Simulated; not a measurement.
# VOsO4: one candidate structure

Aim: relax VOsO4 from this start, zircon type (I4_1/amd, No. 141), and see where it ends.

Program: an electronic-structure code. Level of theory: DFT PBE, scalar-relativistic, plane waves, PAW. These are calculated values, not measurements.

**1. Starting point**

It takes space group I4_1/amd (No. 141, tetragonal). Conventional cell: a = 6.568 Å, b = 6.568 Å, c = 5.948 Å, α = 90.00°, β = 90.00°, γ = 90.00°. Around V (site symmetry -4m2) lie 8 O at 2.12 to 2.26 Å. Os (site symmetry -4m2) has 4 O at 1.61 Å as nearest neighbours. Around O (site symmetry m) lie 1 Os at 1.61 Å and 2 V at 2.12 to 2.26 Å.

As a file:

```
CELL_PARAMETERS angstrom
-3.28415 3.28415 2.97402
3.28415 -3.28415 2.97402
3.28415 3.28415 -2.97402
ATOMIC_POSITIONS crystal
V 0.75000 0.25000 0.50000
V 0.00000 0.00000 0.00000
Os 0.25000 0.75000 0.50000
Os 0.50000 0.50000 0.00000
O 0.13680 0.32110 0.81570
O 0.07110 0.75540 0.68430
O 0.50540 0.32110 0.18430
O 0.07110 0.38680 0.31570
O 0.61320 0.92890 0.68430
O 0.67890 0.86320 0.18430
O 0.24460 0.92890 0.31570
O 0.67890 0.49460 0.81570
```

**2. Quick check of gap, pressure and forces**

input.yaml reads:

```yaml
crystal:
  lattice:
    - [-3.2841457069, 3.2841457069, 2.974024417]
    - [3.2841457069, -3.2841457069, 2.974024417]
    - [3.2841457069, 3.2841457069, -2.974024417]
  atoms:
    - { symbol: V, position: [0.75, 0.25, 0.5], spin: 2.0 }
    - { symbol: V, position: [0.0, 0.0, 0.0], spin: 2.0 }
    - { symbol: Os, position: [0.25, 0.75, 0.5], spin: 1.0 }
    - { symbol: Os, position: [0.5, 0.5, 0.0], spin: 1.0 }
    - { symbol: O, position: [0.1368, 0.3211, 0.8157] }
    - { symbol: O, position: [0.0711, 0.7554, 0.6843] }
    - { symbol: O, position: [0.5054, 0.3211, 0.1843] }
    - { symbol: O, position: [0.0711, 0.3868, 0.3157] }
    - { symbol: O, position: [0.6132, 0.9289, 0.6843] }
    - { symbol: O, position: [0.6789, 0.8632, 0.1843] }
    - { symbol: O, position: [0.2446, 0.9289, 0.3157] }
    - { symbol: O, position: [0.6789, 0.4946, 0.8157] }
basis:
  ecutwfc: 420
kpoints:
  mp_grid: { grid: [4, 4, 4] }
hamiltonian:
  xc: pbe
scf:
  occupations: { method: gaussian, width: 0.1 }
  lower_state_search: "off"
output:
  forces: true
  stress: true
  eigenvalues: true
  populations: true
magnetization:
  spin_polarized: true
```

Command:

```sh
$ dft run input.yaml --threads 1 --pin off --max-ram 2560MiB --backend cpu --events-out ev --progress --plain --runs-dir out
```

Output, shortened:

```text
Warning: RAYON_NUM_THREADS=1 ignored (pool sized by the plan → 1); use --threads N
[...]
Pseudopotentials: kind: paw
Pseudopotential: V, paw, valence charge 13, recommended cutoff 420 eV (normal), V.paw
Pseudopotential: Os, paw, valence charge 16, recommended cutoff 420 eV (normal), Os.paw
Pseudopotential: O, paw, valence charge 6, recommended cutoff 420 eV (normal), O.paw
Functional definition: PBE
[...]
Crystal: 12 atoms, lattice volume = 128.307 Å³
Basis set: ecut = 420 eV, 2497 PW (Γ), exchange–correlation on 80×80×80 points (8 copies of the dense FFT grid, shifted against one another)
Bands: 68, of which v1, the nominal top of the filled ones, is band 53 counted from 1 (52 counted from 0)
Symmetry: 16 space group operations
[...]
--- Stress (GPa, compression-positive) ---
       60.945852       0.000000       0.000000
        0.000000      60.945852      -0.000000
        0.000000       0.000000     124.919861
  P = ⅓ Tr σ = 82.2705 GPa (822.705 kbar)
--- Band table (eV; the first three rows and the last of 26) ---
[...]
--- Löwdin populations: 12 sites ---
  site symbol       q [e]    m [muB]
     0      V     11.9511     2.2122
     1      V     11.9511     2.2122
     2     Os     14.2245    -0.4219
     3     Os     14.2245    -0.4219
     4      O      6.6314    -0.0922
     5      O      6.6314    -0.0922
     6      O      6.6314    -0.0922
     7      O      6.6314    -0.0922
     8      O      6.6314    -0.0922
     9      O      6.6314    -0.0922
    10      O      6.6314    -0.0922
    11      O      6.6314    -0.0922
  spilling = 0.005636 (of n_electrons = 106.000000)
```

Wall time 29 s (1 thread of Arm Neoverse V2, shared host); peak memory 0.52 GiB.

Site by site:

```csv
atom,moment in the atom's sphere (μB),Löwdin electrons
V1,1.77,11.95
V2,1.77,11.95
Os3,-0.21,14.22
Os4,-0.21,14.22
O5,-0.07,6.63
O6,-0.07,6.63
O7,-0.07,6.63
O8,-0.07,6.63
O9,-0.07,6.63
O10,-0.07,6.63
O11,-0.07,6.63
O12,-0.07,6.63
```

The Löwdin counts miss 0.60 of the 106 electrons, which the atomic orbitals do not span, so they are no charges.

The probe gives pressure 82.3 GPa, largest force 13.74 eV/Å, gap on this mesh none (metal). With stress or forces this large, a rough relaxation on a coarse mesh goes ahead of the careful one.

(Continued in part 2 of 3.)
